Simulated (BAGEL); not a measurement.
# SiH4S2O (SMILES O[SiH2]SS): HF/cc-pVDZ (density fitting with qzvpp-jkfit)

What is the electronic atomisation energy of SiH4S2O at HF/cc-pVDZ (density fitting with qzvpp-jkfit)? 

The results are computed with BAGEL 1.2.2.

16 further runs of the same task are left out: 16 set aside as unsound or not needed.

## Step 1: Starting point

SiH4S2O has 8 atoms, charge 0, and is taken as a singlet. As SMILES, `O[SiH2]SS`. The shape is that of a PBE0-D4/def2-TZVP optimisation. This is one conformer, not always the lowest.

Bond lengths: O1–Si2 1.637 Å, Si2–S3 2.146 Å, S3–S4 2.068 Å, O1–H5 0.960 Å, Si2–H6 1.484 Å, Si2–H7 1.480 Å, S4–H8 1.347 Å. Angles: O1–Si2–S3 112.9°, Si2–S3–S4 95.0°, O1–Si2–H6 111.0°, O1–Si2–H7 107.0°, S3–Si2–H6 106.9°, S3–Si2–H7 106.6°, Si2–O1–H5 116.1°, S3–S4–H8 98.4°, H6–Si2–H7 112.3°.

## Step 2: The energy at HF/cc-pVDZ (density fitting with qzvpp-jkfit)

File job.json:

```json
{ "bagel": [

{
  "title": "molecule",
  "basis": "cc-pvdz.json",
  "df_basis": "qzvpp-jkfit",
  "angstrom": true,
  "geometry": [
    { "atom": "O", "xyz": [       0.267700,       1.142800,      -1.342000 ] },
    { "atom": "Si", "xyz": [       0.928500,       0.284000,      -0.115400 ] },
    { "atom": "S", "xyz": [       0.155000,      -1.713700,       0.018200 ] },
    { "atom": "S", "xyz": [      -1.811500,      -1.128300,       0.276200 ] },
    { "atom": "H", "xyz": [      -0.681500,       1.279900,      -1.299000 ] },
    { "atom": "H", "xyz": [       0.669200,       0.936800,       1.192300 ] },
    { "atom": "H", "xyz": [       2.374700,       0.159000,      -0.404700 ] },
    { "atom": "H", "xyz": [      -1.810000,      -1.017500,       1.618400 ] }
  ]
},

{
  "title": "hf"
},

{
  "title": "print",
  "file": "orbitals.molden",
  "orbitals": true
}

]}
```

The basis set cc-pVDZ is read from a file made from the Basis Set Exchange's data (not shown).

Started as:

```bash
$ BAGEL_NUM_THREADS=1 BAGEL job.json > job.out
```

What it wrote:

```text
* using 1 threads per process

  ===============================================================
  ===============================================================

  *** Geometry ***

  { "atom" : "O", "xyz" : [      0.505880,      2.159579,     -2.536012 ] },
  { "atom" : "Si", "xyz" : [      1.754611,      0.536682,     -0.218074 ] },
  { "atom" : "S", "xyz" : [      0.292908,     -3.238424,      0.034393 ] },
  { "atom" : "S", "xyz" : [     -3.423239,     -2.132178,      0.521942 ] },
  { "atom" : "H", "xyz" : [     -1.287848,      2.418660,     -2.454754 ] },
  { "atom" : "H", "xyz" : [      1.264605,      1.770295,      2.253120 ] },
  { "atom" : "H", "xyz" : [      4.487533,      0.300466,     -0.764772 ] },
  { "atom" : "H", "xyz" : [     -3.420404,     -1.922796,      3.058333 ] },

  Number of auxiliary basis functions:      533

  Since a DF basis is specified, we compute 2- and 3-index integrals:
    o Being stored without compression. Storage requirement is 0.033 GB

  Number of basis functions:       88
  Number of electrons      :       58

    * METHOD: MOLECULE                             0.21

  *** RHF ***

  === Nuclear Repulsion ===
   286.0654600861

      * DIIS with orbital gradients will be used.

  === RHF iteration (cc-pvdz.json) ===
      0      -1161.04420478          0.01460986           0.08
      1      -1161.17384582          0.01021087           0.08
      2      -1161.25038325          0.00127315           0.08
      3      -1161.25231207          0.00034127           0.08
      4      -1161.25241744          0.00008748           0.08
      5      -1161.25242930          0.00002550           0.08
      6      -1161.25243085          0.00000963           0.08
      7      -1161.25243114          0.00000445           0.10
      8      -1161.25243120          0.00000173           0.08
      9      -1161.25243121          0.00000053           0.07
     10      -1161.25243121          0.00000015           0.08
     11      -1161.25243121          0.00000006           0.07
     12      -1161.25243121          0.00000002           0.08
     13      -1161.25243121          0.00000001           0.08
    * SCF iteration converged.

    * Permanent dipole moment:
           (    0.320533,    -0.396497,    -0.615987) a.u.

    * METHOD: HF                                   1.28

    * METHOD: PRINT                                0.01

  ===============================================================
```

Wall time 1.8 s (1 thread of Intel Xeon 6975P-C (Granite Rapids), shared host); peak memory 0.14 GiB.

## Step 3: The H atom

File job.json:

```json
{ "bagel": [

{
  "title": "molecule",
  "basis": "cc-pvdz.json",
  "df_basis": "qzvpp-jkfit",
  "angstrom": true,
  "geometry": [
    { "atom": "H", "xyz": [    0.000000,    0.000000,    0.000000 ] }
  ]
},
{ "title": "uhf", "nopen": 1 },
{ "title": "print", "file": "orbitals.molden", "orbitals": true }

]}
```

The basis set cc-pVDZ is read from a file made from the Basis Set Exchange's data (not shown).

Run the same way, it converges to -0.49928 Eh (log not shown).

## Step 4: The O atom, same level

File input.json:

```json
{ "bagel" : [

{
  "title" : "molecule",
  "basis" : "cc-pvdz.json",
  "df_basis" : "qzvpp-jkfit",
  "angstrom" : true,
  "geometry" : [
    { "atom" : "O", "xyz" : [    0.000000,    0.000000,    0.000000 ] }
  ]
},
{
  "title" : "uhf",
  "charge" : 0,
  "nopen" : 2
},
{
  "title" : "print",
  "file" : "orbitals.molden",
  "orbitals" : true
}

]}
```

The basis set cc-pVDZ is read from a file made from the Basis Set Exchange's data (not shown).

Run the same way, it converges to -74.79215 Eh (log not shown).

## Step 5: The S atom at the same level

File calc.json:

```json
{ "bagel": [

{
  "title": "molecule",
  "basis": "cc-pvdz.json",
  "df_basis": "qzvpp-jkfit",
  "angstrom": true,
  "geometry": [
    { "atom": "S", "xyz": [       0.000000,       0.000000,       0.000000 ] }
  ]
},

{ "title": "uhf", "nopen": 2 },

{ "title": "print", "file": "orbitals.molden", "orbitals": true }

]}
```

The basis set cc-pVDZ is read from a file made from the Basis Set Exchange's data (not shown).

Run the same way, it converges to -397.49680 Eh (log not shown).

## Step 6: The Si atom

Edit input.json of step 4 so:

```diff
@@ -8,3 +8,3 @@
   "geometry" : [
-    { "atom" : "O", "xyz" : [    0.000000,    0.000000,    0.000000 ] }
+    { "atom" : "Si", "xyz" : [    0.000000,    0.000000,    0.000000 ] }
   ]
@@ -13,3 +13,2 @@
   "title" : "uhf",
-  "charge" : 0,
   "nopen" : 2
```

The basis set cc-pVDZ is read from a file made from the Basis Set Exchange's data (not shown).

Started as:

```bash
$ BAGEL_NUM_THREADS=1 BAGEL input.json > input.out
```

What it wrote:

```text
* using 1 threads per process

  ===============================================================
  ===============================================================

  *** Geometry ***

  { "atom" : "Si", "xyz" : [      0.000000,      0.000000,      0.000000 ] },

  Number of auxiliary basis functions:      128

  Since a DF basis is specified, we compute 2- and 3-index integrals:
    o Being stored without compression. Storage requirement is 0.000 GB

  Number of basis functions:       18
  Number of electrons      :       14

    * METHOD: MOLECULE                             0.01

  *** Open-shell HF ***

  === Nuclear Repulsion ===
     0.0000000000

      * DIIS with orbital gradients will be used.

  === UHF iteration (cc-pvdz.json) ===
      0       -288.84116337          0.00581334           0.00
      1       -288.84870281          0.00123263           0.00
      2       -288.84984056          0.00045723           0.00
      3       -288.85007447          0.00005268           0.00
      4       -288.85007937          0.00000631           0.00
      5       -288.85007951          0.00000054           0.00
      6       -288.85007952          0.00000023           0.00
      7       -288.85007952          0.00000001           0.00
    * SCF iteration converged.

    * S^2 (UHF) is 2.0109

    * Permanent dipole moment:
           (    0.000000,    -0.000000,    -0.000000) a.u.

    * METHOD: UHF                                  0.02

    * METHOD: PRINT                                0.00

  ===============================================================
```

Run time: 0.32 s. Hardware: 1 thread of Intel Xeon 6975P-C (Granite Rapids), shared host.

## Step 7: Summary of results

At HF/cc-pVDZ (density fitting with qzvpp-jkfit):

| quantity | value |
| --- | --- |
| molecule: total energy | -1161.25243 Eh |
| molecule: dipole moment | 2.03 D |
| molecule: HOMO energy | -10.17 eV |
| molecule: LUMO energy | 2.75 eV |
| molecule: HOMO–LUMO gap | 12.92 eV |
| H atom: total energy | -0.49928 Eh |
| H atom: dipole moment | 0.00 D |
| H atom: ⟨S²⟩ | 0.750 |
| O atom: total energy | -74.79215 Eh |
| O atom: dipole moment | 0.00 D |
| O atom: ⟨S²⟩ | 2.004 |
| S atom: total energy | -397.49680 Eh |
| S atom: dipole moment | 0.00 D |
| S atom: ⟨S²⟩ | 2.007 |
| Si atom: total energy | -288.85008 Eh |
| Si atom: dipole moment | 0.00 D |
| Si atom: ⟨S²⟩ | 2.011 |
| electronic atomisation energy | 16.857 eV |

**Reading.** Taking the molecule apart into free atoms costs 16.86 eV (1626 kJ/mol), before zero-point energy and without spin-orbit coupling. Hartree–Fock lacks the correlation of the bonding pairs, which as a rule makes this value much too low; in minimal bases other errors can mask that.
